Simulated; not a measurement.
# N started on an Al site and Al started in the widest void in wurtzite AlN, 97 atoms, charge +1

Wanted: geometry, formation energy and gap levels of the defect, compared across PBEsol and HSE06.

All numbers are computed with an electronic-structure code (PAW, plane waves).

### 1 The starting cell

97 atoms (48 Al, 49 N); a = 9.341 Å, b = 10.787 Å, c = 9.967 Å, α = 90.00°, β = 90.00°, γ = 90.00°. All atoms were shaken off their sites by about 0.02 Å along each axis. Defect site 1: (0.500, 0.417, 0.498). Defect site 2: (0.333, 0.500, 0.344).

Plan of the steps: (2) PBEsol relaxation at the single k point (¼, ¼, ¼), on 1 × NVIDIA H100 80GB HBM3 with 2 threads of AMD EPYC 7R13; (3) HSE06 single point at the single k point (¼, ¼, ¼), on 1 × NVIDIA H100 80GB HBM3 with 2 threads of AMD EPYC 7R13.

### 2 Relaxation of the positions (PBEsol)

File in.yaml:

```yaml
crystal:
  lattice:
    - [9.341448, 0.000000, 0.000000]
    - [0.000000, 10.786575, 0.000000]
    - [0.000000, 0.000000, 9.967057]
  atoms:
    - { symbol: Al, position: [0.169447, 0.084128, 0.250879] }
    - { symbol: Al, position: [0.163965, 0.084860, 0.753075] }
    - { symbol: Al, position: [0.997895, 0.334316, 0.245133] }
    - { symbol: Al, position: [0.998366, 0.335779, 0.748975] }
    - { symbol: Al, position: [0.498408, 0.082616, 0.250637] }
    - { symbol: Al, position: [0.499461, 0.082220, 0.748636] }
    - { symbol: Al, position: [0.332097, 0.333863, 0.249833] }
    - { symbol: Al, position: [0.334103, 0.332513, 0.746973] }
    - { symbol: Al, position: [0.168703, 0.581155, 0.245619] }
    - { symbol: Al, position: [0.167395, 0.581481, 0.749006] }
    - { symbol: Al, position: [0.997469, 0.834718, 0.247773] }
    - { symbol: Al, position: [0.999869, 0.835956, 0.745635] }
    - { symbol: Al, position: [0.834045, 0.083166, 0.246379] }
    - { symbol: Al, position: [0.834305, 0.082532, 0.750310] }
    - { symbol: Al, position: [0.665293, 0.331885, 0.246984] }
    - { symbol: Al, position: [0.669527, 0.333169, 0.746240] }
    - { symbol: Al, position: [0.499232, 0.581024, 0.250103] }
    - { symbol: Al, position: [0.497229, 0.584276, 0.746591] }
    - { symbol: Al, position: [0.334327, 0.833591, 0.248955] }
    - { symbol: Al, position: [0.334140, 0.834081, 0.749228] }
    - { symbol: Al, position: [0.832275, 0.586893, 0.250273] }
    - { symbol: Al, position: [0.829544, 0.582703, 0.750365] }
    - { symbol: Al, position: [0.667941, 0.836106, 0.248099] }
    - { symbol: Al, position: [0.669176, 0.833363, 0.750654] }
    - { symbol: Al, position: [0.003145, 0.166708, 0.496457] }
    - { symbol: Al, position: [0.001939, 0.162111, 0.997490] }
    - { symbol: Al, position: [0.333585, 0.166713, 0.495634] }
    - { symbol: Al, position: [0.335762, 0.164479, 0.000837] }
    - { symbol: Al, position: [0.164503, 0.416587, 0.497976] }
    - { symbol: Al, position: [0.169042, 0.417103, 0.997519] }
    - { symbol: Al, position: [0.999438, 0.664846, 0.498758] }
    - { symbol: Al, position: [0.998213, 0.668453, 0.998144] }
    - { symbol: Al, position: [0.669523, 0.166760, 0.500134] }
    - { symbol: Al, position: [0.667063, 0.164685, 0.995750] }
    - { symbol: Al, position: [0.502209, 0.415941, 0.997660] }
    - { symbol: Al, position: [0.334993, 0.668809, 0.504171] }
    - { symbol: Al, position: [0.333785, 0.668274, 0.996534] }
    - { symbol: Al, position: [0.169228, 0.916496, 0.496874] }
    - { symbol: Al, position: [0.164747, 0.914016, 0.994617] }
    - { symbol: Al, position: [0.834069, 0.417442, 0.496850] }
    - { symbol: Al, position: [0.835186, 0.414206, 0.997942] }
    - { symbol: Al, position: [0.666801, 0.666510, 0.497597] }
    - { symbol: Al, position: [0.668954, 0.665564, 0.997870] }
    - { symbol: Al, position: [0.498369, 0.920255, 0.501731] }
    - { symbol: Al, position: [0.498445, 0.916701, 0.994762] }
    - { symbol: Al, position: [0.835202, 0.918795, 0.497583] }
    - { symbol: Al, position: [0.834179, 0.915858, 0.000391] }
    - { symbol: Al, position: [0.334845, 0.499567, 0.344868] }
    - { symbol: N, position: [0.999353, 0.163247, 0.187823] }
    - { symbol: N, position: [0.002700, 0.164512, 0.689833] }
    - { symbol: N, position: [0.336138, 0.167144, 0.190633] }
    - { symbol: N, position: [0.332296, 0.167286, 0.687239] }
    - { symbol: N, position: [0.165990, 0.416806, 0.190599] }
    - { symbol: N, position: [0.166115, 0.418455, 0.688724] }
    - { symbol: N, position: [0.002093, 0.667306, 0.190766] }
    - { symbol: N, position: [0.001731, 0.666276, 0.691125] }
    - { symbol: N, position: [0.660034, 0.166831, 0.190151] }
    - { symbol: N, position: [0.666854, 0.168771, 0.687220] }
    - { symbol: N, position: [0.499401, 0.419525, 0.188933] }
    - { symbol: N, position: [0.498179, 0.415930, 0.689927] }
    - { symbol: N, position: [0.330736, 0.664836, 0.189522] }
    - { symbol: N, position: [0.332538, 0.667694, 0.687527] }
    - { symbol: N, position: [0.166260, 0.915920, 0.190367] }
    - { symbol: N, position: [0.168092, 0.915292, 0.689986] }
    - { symbol: N, position: [0.833743, 0.421514, 0.190085] }
    - { symbol: N, position: [0.834282, 0.414434, 0.691564] }
    - { symbol: N, position: [0.663897, 0.665080, 0.188443] }
    - { symbol: N, position: [0.666331, 0.668717, 0.689238] }
    - { symbol: N, position: [0.502386, 0.916091, 0.190991] }
    - { symbol: N, position: [0.502234, 0.917872, 0.692494] }
    - { symbol: N, position: [0.831983, 0.914639, 0.189488] }
    - { symbol: N, position: [0.835111, 0.918620, 0.688812] }
    - { symbol: N, position: [0.163064, 0.082258, 0.439225] }
    - { symbol: N, position: [0.165352, 0.083960, 0.939933] }
    - { symbol: N, position: [0.002004, 0.334269, 0.441523] }
    - { symbol: N, position: [0.998445, 0.331681, 0.940187] }
    - { symbol: N, position: [0.501127, 0.082899, 0.436668] }
    - { symbol: N, position: [0.500915, 0.079349, 0.937629] }
    - { symbol: N, position: [0.335502, 0.333792, 0.442286] }
    - { symbol: N, position: [0.333767, 0.337307, 0.934226] }
    - { symbol: N, position: [0.165309, 0.585149, 0.440409] }
    - { symbol: N, position: [0.169015, 0.582658, 0.938736] }
    - { symbol: N, position: [0.004823, 0.834457, 0.437200] }
    - { symbol: N, position: [0.997234, 0.834461, 0.941087] }
    - { symbol: N, position: [0.834427, 0.086373, 0.439800] }
    - { symbol: N, position: [0.835758, 0.080730, 0.934516] }
    - { symbol: N, position: [0.667650, 0.330722, 0.437249] }
    - { symbol: N, position: [0.666843, 0.333616, 0.940787] }
    - { symbol: N, position: [0.501970, 0.584216, 0.441567] }
    - { symbol: N, position: [0.497251, 0.583722, 0.941397] }
    - { symbol: N, position: [0.333718, 0.833456, 0.441629] }
    - { symbol: N, position: [0.331267, 0.832411, 0.936118] }
    - { symbol: N, position: [0.832131, 0.582330, 0.440875] }
    - { symbol: N, position: [0.830936, 0.582857, 0.936265] }
    - { symbol: N, position: [0.665045, 0.834663, 0.440414] }
    - { symbol: N, position: [0.664519, 0.834198, 0.939139] }
    - { symbol: N, position: [0.505730, 0.416429, 0.499818] }
  symmetry: { detect: false }
kpoints:
  mp_grid: { grid: [1, 1, 1], shift: [0.25, 0.25, 0.25] }
hamiltonian:
  xc: pbesol
total_charge: 1
scf:
  occupations: { method: fermi_dirac, width: 0.01 }
relax:
  f_tol: 0.03
  max_steps: 80
  escape_saddle: false
  adjacent_minimum: "off"
output:
  forces: true
  eigenvalues: true
  populations: true
  charged_corrections: { epsilon: 8.5 }
  write_density: true
  write_potential: true
  elf: true
  volumetric_format: npy
```

Run with:

```
> dft run in.yaml --threads 2 --pin off --max-ram 30400MiB --runs-dir r --events-out ev --progress --plain --backend cuda --devices 0, --max-vram 18GiB
```

The runs that follow: HSE06 single point.

What does the calculation give? Wanted: for each run, formation energy; host gap; top filled to lowest empty.

As calculated:

```
             level           time  formation energy (eV)  host gap (eV)  top filled to lowest empty (eV)
PBEsol, relaxation  2.4 min (GPU)                   3.83           4.09                             0.36
             HSE06     87 s (GPU)                   3.64           5.55                             1.90
```

| quantity | value |
| --- | --- |
| relaxation | 21 recorded steps, 15.87 eV gained |
| largest shift | 1.96 Å (Al48) |

**In words.** Relaxation gains 15.87 eV, with shifts up to 1.96 Å (Al48). The formation energy at E_F = VBM goes from 3.83 eV (PBEsol) to 3.64 eV (HSE06), as the host gap goes from 4.09 to 5.55 eV. The reservoirs are the elements' reference phases; where the defect changes the composition, the value depends on that choice. HSE06 puts 2 localised levels over 0.1 eV inside the gap, at 0.88 (filled), 2.78 (empty) eV, the tightest of them shared by about 4 atoms. The host's edges were read at Γ, so band-like levels at this k point need not coincide with them. Finite-cell errors of some tenths of an eV remain in such numbers. The dielectric constant of 8.5 in the correction is an assumed value.
